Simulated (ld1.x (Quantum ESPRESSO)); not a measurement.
# A PAW potential for actinium, from input to tests, part 2 of 2

Aim: build the potential from the settings below, then test how well it stands in for the atom: other configurations, scattering, ghost states and the plane-wave cutoff that it needs.

ld1.x (Quantum ESPRESSO) 7.5; PBEsol, scalar-relativistic. The steps go on from the part before.

### Step 3. Testing the new file in other configurations

The input, Ac.test.in:

```
 &input
   title='Ac', zed=89., rel=1, dft='PBESOL', iswitch=2,
   config='[Rn] 5f-2 6d1 7s2 7p0'
 /
 &test
   file_pseudo='Ac.UPF', nconf=8,
   configts(1)='6s2 6p6 6d1 7s2 7p0',
   configts(2)='6s2 6p6 6d1 7s1 7p0',
   configts(3)='6s2 6p6 6d1 7s0 7p0',
   configts(4)='6s2 6p6 6d0 7s0 7p0',
   configts(5)='6s2 6p6 6d1.5 7s1.5 7p0',
   configts(6)='6s1 6p6 6d1 7s2 7p0',
   configts(7)='6s2 6p6 6d1 7s0 7p2',
   configts(8)='6s2 6p6 6d2 7s0 7p0'
 /
```

Run with:

```console
$ ld1.x < Ac.test.in > Ac.test.out
```

Ac.test.out, the pseudopotential blocks, each with the warnings that came before it:

```text
     Warning: convergence not achieved
     ---------------------- Testing the pseudopotential ----------------------

     Ac
     scalar relativistic calculation

     atomic number is 89.00   valence charge is 11.00
     dft =SLA  PW   PSX  PSC   lsd =0 sic =0 latt =0  beta=0.20 tr2=1.0E-14
     mesh =1289 r(mesh) = 100.62127 xmin = -7.00 dx = 0.01250

     n l     nl             e AE (Ry)        e PS (Ry)    De AE-PS (Ry)
     1 0     6S   1( 2.00)       -2.98754       -2.98751       -0.00004
     2 1     6P   1( 6.00)       -1.48021       -1.48019       -0.00003
     3 2     6D   1( 1.00)       -0.16682       -0.16681       -0.00001
     2 0     7S   1( 2.00)       -0.29209       -0.29209       -0.00001
     3 1     7P   1( 0.00)       -0.08558       -0.08558       -0.00000

     eps = 1.7E-09  iter =201

     Etot =  -51394.888394 Ry,  -25697.444197 Ha, -699263.079574 eV
     Etotps =  -924.646329 Ry,    -462.323164 Ha,  -12580.454199 eV

     Ekin =     122.583979 Ry,      61.291990 Ha,    1667.840001 eV
     Encl =    -216.415427 Ry,    -108.207713 Ha,   -2944.481883 eV
     Ehrt =      45.985157 Ry,      22.992578 Ha,     625.659928 eV
     Ecxc =    -876.800038 Ry,    -438.400019 Ha,  -11929.472244 eV

     ---------------------- End of pseudopotential test ----------------------

     Warning: convergence not achieved
     ---------------------- Testing the pseudopotential ----------------------

     Ac
     scalar relativistic calculation

     atomic number is 89.00   valence charge is 11.00
     dft =SLA  PW   PSX  PSC   lsd =0 sic =0 latt =0  beta=0.20 tr2=1.0E-14
     mesh =1289 r(mesh) = 100.62127 xmin = -7.00 dx = 0.01250

     n l     nl             e AE (Ry)        e PS (Ry)    De AE-PS (Ry)
     1 0     6S   1( 2.00)       -3.41395       -3.41435        0.00040
     2 1     6P   1( 6.00)       -1.90424       -1.90484        0.00060
     3 2     6D   1( 1.00)       -0.54948       -0.54987        0.00039
     2 0     7S   1( 1.00)       -0.64006       -0.64041        0.00035
     3 1     7P   1( 0.00)       -0.37594       -0.37629        0.00035

     eps = 5.1E-10  iter =201

     Etot =  -51394.425553 Ry,  -25697.212776 Ha, -699256.782301 eV
     Etotps =  -924.183236 Ry,    -462.091618 Ha,  -12574.153494 eV
     dEtot_ae =       0.462841 Ry
     dEtot_ps =       0.463093 Ry,   Delta E=      -0.000252 Ry

     Ekin =     122.027737 Ry,      61.013868 Ha,    1660.271942 eV
     Encl =    -211.299177 Ry,    -105.649589 Ha,   -2874.871765 eV
     Ehrt =      41.590302 Ry,      20.795151 Ha,     565.864880 eV
     Ecxc =    -876.502097 Ry,    -438.251048 Ha,  -11925.418551 eV

     ---------------------- End of pseudopotential test ----------------------

     Warning: convergence not achieved
     Warning: n=1, l=0 expected 0 nodes, found 1
     ---------------------- Testing the pseudopotential ----------------------

     Ac
     scalar relativistic calculation

     atomic number is 89.00   valence charge is 11.00
     dft =SLA  PW   PSX  PSC   lsd =0 sic =0 latt =0  beta=0.20 tr2=1.0E-14
     mesh =1289 r(mesh) = 100.62127 xmin = -7.00 dx = 0.01250

     n l     nl             e AE (Ry)        e PS (Ry)    De AE-PS (Ry)
     1 0     6S   1( 2.00)       -3.90649       -3.90861        0.00213
     2 1     6P   1( 6.00)       -2.39010       -2.39229        0.00219
     3 2     6D   1( 1.00)       -0.97990       -0.98052        0.00062
     2 0     7S   1( 0.00)       -1.01660       -1.01846        0.00186
     3 1     7P   1( 0.00)       -0.69726       -0.69894        0.00168

     eps = 9.4E-09  iter =201

     Etot =  -51393.599606 Ry,  -25696.799803 Ha, -699245.544731 eV
     Etotps =  -923.356122 Ry,    -461.678061 Ha,  -12562.900041 eV
     dEtot_ae =       1.288787 Ry
     dEtot_ps =       1.290207 Ry,   Delta E=      -0.001420 Ry

     Ekin =     120.999485 Ry,      60.499743 Ha,    1646.281863 eV
     Encl =    -205.140200 Ry,    -102.570100 Ha,   -2791.074610 eV
     Ehrt =      36.964386 Ry,      18.482193 Ha,     502.926090 eV
     Ecxc =    -876.179793 Ry,    -438.089896 Ha,  -11921.033383 eV

     ---------------------- End of pseudopotential test ----------------------

     Warning: convergence not achieved
     ---------------------- Testing the pseudopotential ----------------------

     Ac
     scalar relativistic calculation

     atomic number is 89.00   valence charge is 11.00
     dft =SLA  PW   PSX  PSC   lsd =0 sic =0 latt =0  beta=0.20 tr2=1.0E-14
     mesh =1289 r(mesh) = 100.62127 xmin = -7.00 dx = 0.01250

     n l     nl             e AE (Ry)        e PS (Ry)    De AE-PS (Ry)
     1 0     6S   1( 2.00)       -4.57651       -4.57773        0.00122
     2 1     6P   1( 6.00)       -3.03472       -3.03549        0.00077
     3 2     6D   1( 0.00)       -1.53452       -1.53162       -0.00290
     2 0     7S   1( 0.00)       -1.48919       -1.49037        0.00118
     3 1     7P   1( 0.00)       -1.09804       -1.10066        0.00262

     eps = 5.3E-09  iter =201

     Etot =  -51392.346984 Ry,  -25696.173492 Ha, -699228.501939 eV
     Etotps =  -922.104450 Ry,    -461.052225 Ha,  -12545.870170 eV
     dEtot_ae =       2.541409 Ry
     dEtot_ps =       2.541879 Ry,   Delta E=      -0.000470 Ry

     Ekin =     118.897694 Ry,      59.448847 Ha,    1617.685538 eV
     Encl =    -196.732077 Ry,     -98.366039 Ha,   -2676.676273 eV
     Ehrt =      31.336313 Ry,      15.668156 Ha,     426.352255 eV
     Ecxc =    -875.606379 Ry,    -437.803190 Ha,  -11913.231689 eV

     ---------------------- End of pseudopotential test ----------------------

     Warning: convergence not achieved
     ---------------------- Testing the pseudopotential ----------------------

     Ac
     scalar relativistic calculation

     atomic number is 89.00   valence charge is 11.00
     dft =SLA  PW   PSX  PSC   lsd =0 sic =0 latt =0  beta=0.20 tr2=1.0E-14
     mesh =1289 r(mesh) = 100.62127 xmin = -7.00 dx = 0.01250

     n l     nl             e AE (Ry)        e PS (Ry)    De AE-PS (Ry)
     1 0     6S   1( 2.00)       -2.95588       -2.95524       -0.00064
     2 1     6P   1( 6.00)       -1.45204       -1.45171       -0.00033
     3 2     6D   1( 1.50)       -0.15068       -0.15067       -0.00001
     2 0     7S   1( 1.50)       -0.28036       -0.28023       -0.00013
     3 1     7P   1( 0.00)       -0.08052       -0.08054        0.00002

     eps = 7.2E-12  iter =201

     Etot =  -51394.824761 Ry,  -25697.412380 Ha, -699262.213804 eV
     Etotps =  -924.582596 Ry,    -462.291298 Ha,  -12579.587064 eV
     dEtot_ae =       0.063633 Ry
     dEtot_ps =       0.063733 Ry,   Delta E=      -0.000100 Ry

     Ekin =     122.434211 Ry,      61.217106 Ha,    1665.802306 eV
     Encl =    -216.454198 Ry,    -108.227099 Ha,   -2945.009389 eV
     Ehrt =      46.277410 Ry,      23.138705 Ha,     629.636243 eV
     Ecxc =    -876.840020 Ry,    -438.420010 Ha,  -11930.016224 eV

     ---------------------- End of pseudopotential test ----------------------

     Warning: convergence not achieved
     Warning: n=2, l=1 expected 0 nodes, found 1
     ---------------------- Testing the pseudopotential ----------------------

     Ac
     scalar relativistic calculation

     atomic number is 89.00   valence charge is 11.00
     dft =SLA  PW   PSX  PSC   lsd =0 sic =0 latt =0  beta=0.20 tr2=1.0E-14
     mesh =1289 r(mesh) = 100.62127 xmin = -7.00 dx = 0.01250

     n l     nl             e AE (Ry)        e PS (Ry)    De AE-PS (Ry)
     1 0     6S   1( 1.00)       -3.73276       -3.73710        0.00434
     2 1     6P   1( 6.00)       -2.16462       -2.16777        0.00315
     3 2     6D   1( 1.00)       -0.69405       -0.69519        0.00114
     2 0     7S   1( 2.00)       -0.73201       -0.73199       -0.00002
     3 1     7P   1( 0.00)       -0.42868       -0.43152        0.00284

     eps = 3.5E-12  iter =201

     Etot =  -51391.539665 Ry,  -25695.769833 Ha, -699217.517803 eV
     Etotps =  -921.293275 Ry,    -460.646637 Ha,  -12534.833573 eV
     dEtot_ae =       3.348728 Ry
     dEtot_ps =       3.353054 Ry,   Delta E=      -0.004326 Ry

     Ekin =     114.173950 Ry,      57.086975 Ha,    1553.415721 eV
     Encl =    -198.871727 Ry,     -99.435864 Ha,   -2705.787691 eV
     Ehrt =      39.173928 Ry,      19.586964 Ha,     532.988446 eV
     Ecxc =    -875.769425 Ry,    -437.884713 Ha,  -11915.450048 eV

     ---------------------- End of pseudopotential test ----------------------

     Warning: convergence not achieved
     ---------------------- Testing the pseudopotential ----------------------

     Ac
     scalar relativistic calculation

     atomic number is 89.00   valence charge is 11.00
     dft =SLA  PW   PSX  PSC   lsd =0 sic =0 latt =0  beta=0.20 tr2=1.0E-14
     mesh =1289 r(mesh) = 100.62127 xmin = -7.00 dx = 0.01250

     n l     nl             e AE (Ry)        e PS (Ry)    De AE-PS (Ry)
     1 0     6S   1( 2.00)       -3.17468       -3.17096       -0.00372
     2 1     6P   1( 6.00)       -1.66149       -1.65934       -0.00215
     3 2     6D   1( 1.00)       -0.29737       -0.29662       -0.00076
     2 0     7S   1( 0.00)       -0.39259       -0.39132       -0.00127
     3 1     7P   1( 2.00)       -0.16641       -0.16658        0.00017

     eps = 3.8E-09  iter =201

     Etot =  -51394.455581 Ry,  -25697.227790 Ha, -699257.190852 eV
     Etotps =  -924.213701 Ry,    -462.106851 Ha,  -12574.568001 eV
     dEtot_ae =       0.432813 Ry
     dEtot_ps =       0.432628 Ry,   Delta E=       0.000186 Ry

     Ekin =     122.125584 Ry,      61.062792 Ha,    1661.603222 eV
     Encl =    -213.886444 Ry,    -106.943222 Ha,   -2910.073322 eV
     Ehrt =      44.179227 Ry,      22.089613 Ha,     601.089003 eV
     Ecxc =    -876.632068 Ry,    -438.316034 Ha,  -11927.186904 eV

     ---------------------- End of pseudopotential test ----------------------

     Warning: convergence not achieved
     ---------------------- Testing the pseudopotential ----------------------

     Ac
     scalar relativistic calculation

     atomic number is 89.00   valence charge is 11.00
     dft =SLA  PW   PSX  PSC   lsd =0 sic =0 latt =0  beta=0.20 tr2=1.0E-14
     mesh =1289 r(mesh) = 100.62127 xmin = -7.00 dx = 0.01250

     n l     nl             e AE (Ry)        e PS (Ry)    De AE-PS (Ry)
     1 0     6S   1( 2.00)       -3.32461       -3.32524        0.00063
     2 1     6P   1( 6.00)       -1.82388       -1.82495        0.00107
     3 2     6D   1( 2.00)       -0.49420       -0.49520        0.00100
     2 0     7S   1( 0.00)       -0.59546       -0.59624        0.00078
     3 1     7P   1( 0.00)       -0.34448       -0.34508        0.00060

     eps = 1.9E-09  iter =201

     Etot =  -51394.329786 Ry,  -25697.164893 Ha, -699255.479332 eV
     Etotps =  -924.087345 Ry,    -462.043672 Ha,  -12572.848833 eV
     dEtot_ae =       0.558607 Ry
     dEtot_ps =       0.558984 Ry,   Delta E=      -0.000377 Ry

     Ekin =     121.816451 Ry,      60.908225 Ha,    1657.397248 eV
     Encl =    -211.666230 Ry,    -105.833115 Ha,   -2879.865765 eV
     Ehrt =      42.398069 Ry,      21.199035 Ha,     576.855123 eV
     Ecxc =    -876.635636 Ry,    -438.317818 Ha,  -11927.235438 eV

     ---------------------- End of pseudopotential test ----------------------
```

The tests as a table, with energies relative to 6s2 6p6 6d1 7s2 7p0. A star marks tests that logged a warning.

```csv
valence configuration,charge,ΔE all-electron (eV),error AE − PS (meV)
6s2 6p6 6d1 7s1 7p0 *,+1,6.297,-3.4
6s2 6p6 6d1 7s0 7p0 *,+2,17.535,-19
6s2 6p6 6d0 7s0 7p0 *,+3,34.578,-6.4
6s2 6p6 6d1.5 7s1.5 7p0 *,0,0.866,-1.4
6s1 6p6 6d1 7s2 7p0 *,+1,45.562,-59
6s2 6p6 6d1 7s0 7p2 *,0,5.889,+2.5
6s2 6p6 6d2 7s0 7p0 *,+1,7.600,-5.1
```

### Step 4. Logarithmic derivatives

Taken from the files of the generation run. The phase is arctan(r·u′/u) with u = r·R, unwrapped, with energies in Ry. A pole is an energy at which the radial function vanishes at the test radius. The pseudo phase is shifted by a multiple of π to meet the all-electron one at the reference energy. Levels narrower than the energy grid can be missing from the poles. The last column is the largest difference on the grid between −1 and +1 Ry.

| channel | radius (bohr) | reference (Ry) | poles AE | poles PS | window around the reference with phases within 0.05 rad (Ry) | largest difference near zero (rad) |
| --- | --- | --- | --- | --- | --- | --- |
| s | 4.56 | -0.29 | -2.99, 0.27, 3.29 | -2.99, 0.27, 3.03 | below 1.3 | 0.007 |
| p | 4.56 | -0.09 | -1.46, 1.01, 4.33 | -1.46, 0.99, 3.26 | below 1.8 | 0.005 |
| d | 4.56 | -0.17 | 0.06, 2.31 | 0.06, 2.36 | below 0.6 | 0.453 |
| f | 4.56 | 0.05 | 0.05, 1.65, 4.37 | 0.05, 1.67, 4.73 | below 0.5 | 0.140 |

Phases (rad) along the scan:

```tsv
E (Ry)	d AE	d PS	f AE	f PS
-5.00	1.471	1.472	1.475	1.475
-4.48	1.466	1.466	1.469	1.469
-3.96	1.459	1.459	1.463	1.463
-3.44	1.450	1.450	1.456	1.456
-2.92	1.439	1.440	1.447	1.447
-2.40	1.425	1.425	1.435	1.435
-1.88	1.404	1.405	1.419	1.419
-1.36	1.370	1.371	1.396	1.396
-0.84	1.296	1.299	1.357	1.357
-0.32	0.710	0.720	1.259	1.262
0.20	-1.679	-1.667	-1.863	-1.859
0.72	-2.066	-1.979	-3.205	-3.064
1.24	-4.205	-3.974	-4.559	-4.543
1.76	-4.603	-4.575	-4.740	-4.735
2.28	-4.709	-4.699	-4.888	-4.887
2.80	-4.783	-4.779	-5.836	-5.779
3.32	-4.893	-4.892	-7.641	-7.610
3.84	-5.513	-5.498	-7.790	-7.766
4.36	-7.568	-7.550	-7.853	-7.826
4.88	-7.752	-7.744	-7.905	-7.864
```

### Step 5. Plane-wave convergence, by spherical Bessel functions

A separate test, outside the generator: the pseudo-atom's Hamiltonian at the reference potential is diagonalised in spherical Bessel functions j_l(qr) that vanish at 20 bohr, with q² up to the cutoff.

All-electron valence levels (Ry): 6s -2.9875, 7s -0.2921, 6p -1.4802, 7p -0.0856, 6d -0.1668. The lowest levels of each channel (Ry) by cutoff; the last column sums, over occupied levels, occupation times the distance from the level at 400 Ry. A positive value at high cutoff is not a bound level.

```tsv
cutoff (Ry)	s #1	s #2	p #1	p #2	d #1	f #1	Σ f·Δε (mRy)
8	-2.9867	-0.2835	-1.4790	-0.0763	-0.1668	0.0199	26.1
10	-2.9872	-0.2889	-1.4799	-0.0807	-0.1668	0.0022	9.0
12	-2.9872	-0.2913	-1.4800	-0.0842	-0.1668	0.0009	3.8
15	-2.9874	-0.2919	-1.4802	-0.0854	-0.1668	0.0009	0.8
18	-2.9875	-0.2920	-1.4802	-0.0854	-0.1668	0.0009	0.4
21	-2.9875	-0.2920	-1.4802	-0.0855	-0.1668	0.0009	0.3
400	-2.9876	-0.2921	-1.4802	-0.0855	-0.1668	0.0009	0.0
```

The sum stays within 10 mRy from 10 Ry and within 1 mRy from 15 Ry. The sum leaves out empty levels, which can need more. Ghost test: no level below the all-electron spectrum of its channel (s, p, d, f tested).

### Step 6. Summary of results

The summary covers parts 1 to 2.

| quantity | value |
| --- | --- |
| cutoffs for 10 and 1 mRy, occupied levels | 10 Ry and 15 Ry |
| bound ghosts | none found |
| largest test error (AE − PS) | -59 meV, for 6s1 6p6 6d1 7s2 7p0 (one of 8 tests with a warning) |
| largest phase difference near zero energy, channels read | 0.453 rad |
| lowest eigenvalue of the overlap (Bessel basis) | 0.120 (p) |
| density cutoff estimated by the generator | 85 Ry |

The worst unpolarised test, 6s1 6p6 6d1 7s2 7p0, is off by 59 meV on 45.6 eV; by total energies transferability rates as fair. That test lies far up in energy; among those under 40 eV, nearer to bonding, the largest error is 19 meV. It counts as soft on the atom at that tolerance, with 10 Ry needed at the looser tolerance. The Bessel-basis test finds no level below the valence levels. Of the channels read, d scatters worst near zero energy, by up to 0.45 rad.

Run time: the run behind this took 15 s on one thread of Intel Xeon Platinum 8375C. The machine was shared, so the time is rough.
